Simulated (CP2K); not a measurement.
# PM3 run of CH5FGeOSi (SMILES FC1O[SiH]1[GeH3])

Aim: the vertical electron affinity of CH5FGeOSi at PM3, from 2 runs. 

The calculation is run with CP2K 2026.2.

5 further runs of the same task are left out: 2 that didn't finish, 3 set aside as unsound or not needed.

**1. The system as given**

CH5FGeOSi has 10 atoms, charge 0, and is taken as a singlet. SMILES: `FC1O[SiH]1[GeH3]`. Geometry: a rough force-field guess.

Bond lengths: F1–C2 1.418 Å, C2–O3 1.393 Å, C2–Si4 1.867 Å, O3–Si4 1.842 Å, Si4–Ge5 2.260 Å, C2–H6 1.092 Å, Si4–H7 1.482 Å, Ge5–H8 1.570 Å, Ge5–H9 1.580 Å, Ge5–H10 1.527 Å. Some angles: F1–C2–O3 114.3°, F1–C2–Si4 113.6°, O3–C2–Si4 67.0°, C2–O3–Si4 68.9°, C2–Si4–O3 44.1°, C2–Si4–Ge5 117.0°, O3–Si4–Ge5 108.5°, F1–C2–H6 118.5°, O3–C2–H6 111.8°, Si4–C2–H6 120.7°.

**2. Energy and gradient at PM3**

File molecule.xyz:

```xyz
10

F      0.145300    -1.689300     1.519100
C     -0.597100    -1.709400     0.311300
O     -1.615100    -0.761400     0.247700
Si    -0.201100    -0.289100    -0.834100
Ge     0.829200     1.506500     0.073500
H     -0.916400    -2.674500    -0.087100
H     -0.822100    -0.219800    -2.178100
H      1.584100     1.088500     1.384900
H     -0.196300     2.643400     0.462900
H      1.872600     2.053900    -0.897100
```

File run.inp:

```
&GLOBAL
 PROJECT_NAME run
 RUN_TYPE ENERGY_FORCE
 PRINT_LEVEL MEDIUM
&END GLOBAL
&FORCE_EVAL
 METHOD QS
 &DFT
  &QS
   METHOD PM3
   EPS_DEFAULT 1.0E-10
   &SE
    &COULOMB
     CUTOFF [angstrom] 50
     RC_RANGE [angstrom] 0
    &END COULOMB
    &EXCHANGE
     CUTOFF [angstrom] 50
     RC_RANGE [angstrom] 0
    &END EXCHANGE
   &END SE
  &END QS
  &POISSON
   PERIODIC NONE
   POISSON_SOLVER ANALYTIC
  &END POISSON
  &SCF
   SCF_GUESS ATOMIC
   EPS_SCF 1.0E-07
   MAX_SCF 80
   ADDED_MOS 4
   &DIAGONALIZATION
    ALGORITHM STANDARD
   &END DIAGONALIZATION
   &MIXING
    METHOD DIRECT_P_MIXING
    ALPHA 0.4
   &END MIXING
  &END SCF
  &PRINT
   &MOMENTS
    PERIODIC F
    REFERENCE COM
    MAX_MOMENT 1
   &END MOMENTS
   &MO ON
    ENERGIES T
    OCCUPATION_NUMBERS T
    NDIGITS 6
    &EACH
     QS_SCF 0
    &END EACH
    ADD_LAST NUMERIC
   &END MO
   &HIRSHFELD OFF
   &END HIRSHFELD
  &END PRINT
 &END DFT
 &SUBSYS
  &CELL
   ABC 19.5 21.3 19.7
   PERIODIC NONE
  &END CELL
  &TOPOLOGY
   COORD_FILE_NAME molecule.xyz
   COORD_FILE_FORMAT XYZ
   &CENTER_COORDINATES
   &END CENTER_COORDINATES
  &END TOPOLOGY
 &END SUBSYS
 &PRINT
  &FORCES ON
  &END FORCES
 &END PRINT
&END FORCE_EVAL
```

Run with:

```
$ OMP_NUM_THREADS=1 cp2k.psmp -i run.inp -o run.out
```

Standard output:

```text
CP2K| version string:                                       CP2K version 2026.2
[...]
 GLOBAL| Method name                                                        CP2K
[...]
 GLOBAL| Run type                                                   ENERGY_FORCE
[...]
                             - Atoms:                                         10
[...]
                             - Spherical basis functions:                     25
[...]
 Number of electrons:                                                         30
[...]
     1 P_Mix/Diag. 0.40E+00    0.0     0.74783093       -34.6274703606 -3.46E+01
[...]
    23 DIIS/Diag.  0.34E-07    0.0     0.00000008       -39.9625436733 -1.42E-14
  *** SCF run converged in    23 steps ***
  Core-core repulsion energy [eV]:                           1896.43925577993673
  Core Hamiltonian energy [eV]:                             -1772.94786014059423
  Two-electron integral energy [eV]:                        -2421.85502283424330
  Electronic energy [eV]:                                   -2983.87537155771543
  Total energy [eV]:                                        -1087.43611577777915
  Atomic reference energy [eV]:                              1085.95017743868425
  Heat of formation [kcal/mol]:                               -34.26655485888600
[...]
 SE_DIPOLE| Moment [Debye]         -0.76948572       0.17421800       2.27827404
 SE_DIPOLE| Derivative [a.u.]       0.00000000       0.00000000       0.00000000
 ENERGY| Total FORCE_EVAL ( QS ) energy [hartree]            -39.962543673271199
 FORCES| Atomic forces [hartree/bohr]
 FORCES|   Atom     x               y               z               |f|
 FORCES|      1 -4.74217783E-02 -7.53273226E-03 -4.81206523E-02   6.79791460E-02
 FORCES|      2  3.68056325E-02  1.21791825E-02  3.10198208E-02   4.96509451E-02
 FORCES|      3  4.70491754E-02  4.46618996E-03 -9.71153820E-03   4.82481682E-02
 FORCES|      4 -6.30194255E-02 -1.96124183E-02  2.07783980E-02   6.91941960E-02
 FORCES|      5  1.93225009E-02  3.69211436E-02  1.98809464E-02   4.61712239E-02
 FORCES|      6  1.49722547E-03 -1.11192309E-02  8.61863599E-03   1.41477867E-02
 FORCES|      7  8.08162511E-03 -5.48187928E-04 -5.88145300E-03   1.00102280E-02
 FORCES|      8 -9.02257488E-03  3.18988777E-03 -1.39259264E-02   1.68971497E-02
 FORCES|      9  1.19482539E-02 -1.58764377E-02 -6.13111572E-03   2.07945335E-02
 FORCES|     10 -5.24063459E-03 -2.06739668E-03  3.47288442E-03   6.61810442E-03
 FORCES| Sum     1.04083409E-15 -6.93889390E-16  7.00828284E-16
 FORCES| Total atomic force                                       1.43386832E-15
[...]
```

Wall time 1.3 s (1 thread of Intel Xeon Platinum 8375C at 2.90GHz (Ice Lake), shared host); peak memory 0.18 GiB.

**3. The doublet anion at the same level**

molecule.xyz is that of step 2.

File job.inp:

```
&global
   project_name job
   run_type ENERGY_FORCE
   print_level MEDIUM
&end global

&force_eval
   method QUICKSTEP
   &dft
      charge -1
      multiplicity 2
      spin_polarized T
      &qs
         method PM3
         eps_default 1.0E-10
         &se
            &coulomb
               cutoff [angstrom] 50
               rc_range [angstrom] 0
            &end coulomb
            &exchange
               cutoff [angstrom] 50
               rc_range [angstrom] 0
            &end exchange
         &end se
      &end qs
      &poisson
         periodic NONE
         poisson_solver ANALYTIC
      &end poisson
      &scf
         scf_guess ATOMIC
         eps_scf 1.0E-07
         max_scf 150
         added_mos 4
         &diagonalization
            algorithm STANDARD
         &end diagonalization
         &mixing
            method DIRECT_P_MIXING
            alpha 0.4
         &end mixing
      &end scf
      &print
         &moments
            periodic F
            reference COM
            max_moment 1
         &end moments
         &mo ON
            energies T
            occupation_numbers T
            ndigits 6
            &each
               qs_scf 0
            &end each
            add_last NUMERIC
         &end mo
         &hirshfeld OFF
         &end hirshfeld
      &end print
   &end dft
   &subsys
      &cell
         abc [angstrom] 19.5 21.3 19.7
         periodic NONE
      &end cell
      &topology
         coord_file_name molecule.xyz
         coord_file_format XYZ
         &center_coordinates
         &end center_coordinates
      &end topology
   &end subsys
   &print
      &forces ON
      &end forces
   &end print
&end force_eval
```

Run with:

```
$ OMP_NUM_THREADS=1 cp2k.psmp job.inp > job.out
```

Standard output:

```text
CP2K| version string:                                       CP2K version 2026.2
[...]
 GLOBAL| Method name                                                        CP2K
[...]
 GLOBAL| Run type                                                   ENERGY_FORCE
[...]
                             - Atoms:                                         10
[...]
                             - Spherical basis functions:                     25
[...]
 Number of electrons:                                                         16
[...]
     1 P_Mix/Diag. 0.40E+00    0.0     0.37459998       -34.8830601345 -3.49E+01
[...]
    87 DIIS/Diag.  0.47E-07    0.0     0.00000010       -40.0507467311 -7.11E-14
  *** SCF run converged in    87 steps ***
  Core-core repulsion energy [eV]:                           1896.43925577993673
  Core Hamiltonian energy [eV]:                             -1796.83033082941211
  Two-electron integral energy [eV]:                        -2378.89033598502647
  Electronic energy [eV]:                                   -2986.27549882192534
  Total energy [eV]:                                        -1089.83624304198861
  Atomic reference energy [eV]:                              1085.95017743868425
  Heat of formation [kcal/mol]:                               -89.61480882306149
[...]
 SE_DIPOLE| Moment [Debye]          0.11385089       1.00799029       0.11619836
 SE_DIPOLE| Derivative [a.u.]       0.00000000       0.00000000       0.00000000
 ENERGY| Total FORCE_EVAL ( QS ) energy [hartree]            -40.050746731111460
 FORCES| Atomic forces [hartree/bohr]
 FORCES|   Atom     x               y               z               |f|
 FORCES|      1 -4.59101468E-02 -9.94007163E-03 -4.35685501E-02   6.40684412E-02
 FORCES|      2  3.22043033E-02  1.10755867E-02  2.10776266E-02   4.00506194E-02
 FORCES|      3  4.31819817E-02  3.20213454E-03 -6.88540848E-03   4.38445670E-02
 FORCES|      4 -4.49245219E-02 -1.05565076E-02  2.27837620E-02   5.14660309E-02
 FORCES|      5  2.24708325E-02  4.85459903E-02  2.64342746E-02   5.96692749E-02
 FORCES|      6  4.60839622E-04 -1.11753557E-02  1.20553373E-02   1.64448200E-02
 FORCES|      7  7.88683622E-04 -5.31289178E-03 -9.24647468E-03   1.06932752E-02
 FORCES|      8 -1.10042963E-02 -9.30243750E-04 -1.53271206E-02   1.88912815E-02
 FORCES|      9  9.77183767E-03 -1.87618127E-02 -7.65650682E-03   2.24970336E-02
 FORCES|     10 -7.03951343E-03 -6.14682840E-03  3.33060206E-04   9.35142651E-03
 FORCES| Sum    -1.02695630E-15 -2.35922393E-16 -1.38777878E-16
 FORCES| Total atomic force                                       1.06280662E-15
[...]
```

It took 1.8 s on 1 thread of Intel Xeon Platinum 8375C at 2.90GHz (Ice Lake), shared host; peak memory 0.18 GiB.

**4. What came out**

Level: PM3.

| quantity | value |
| --- | --- |
| singlet CH5FGeOSi: total energy | -39.96254 Eh |
| singlet CH5FGeOSi: dipole moment | 2.41 D |
| singlet CH5FGeOSi: HOMO energy | -9.52 eV |
| singlet CH5FGeOSi: LUMO energy | -2.24 eV |
| singlet CH5FGeOSi: HOMO–LUMO gap | 7.27 eV |
| singlet CH5FGeOSi: heat of formation at this unrelaxed shape | -34.3 kcal/mol |
| singlet CH5FGeOSi: largest force on an atom | 3.558 eV/Å |
| doublet anion: total energy | -40.05075 Eh |
| doublet anion: HOMO energy (highest over α and β) | -2.54 eV |
| doublet anion: LUMO energy (lowest over α and β) | 3.24 eV |
| doublet anion: heat of formation at this unrelaxed shape | -89.6 kcal/mol |
| doublet anion: largest force on an atom | 3.295 eV/Å |
| vertical electron affinity (to the doublet anion) | 2.400 eV |

At fixed nuclei the extra electron is bound by 2.40 eV (232 kJ/mol). The largest force (singlet CH5FGeOSi) is 3.56 eV/Å: the shape isn't a stationary point for this species at this level. A minimal valence basis can't be trusted even for the sign of an electron affinity.
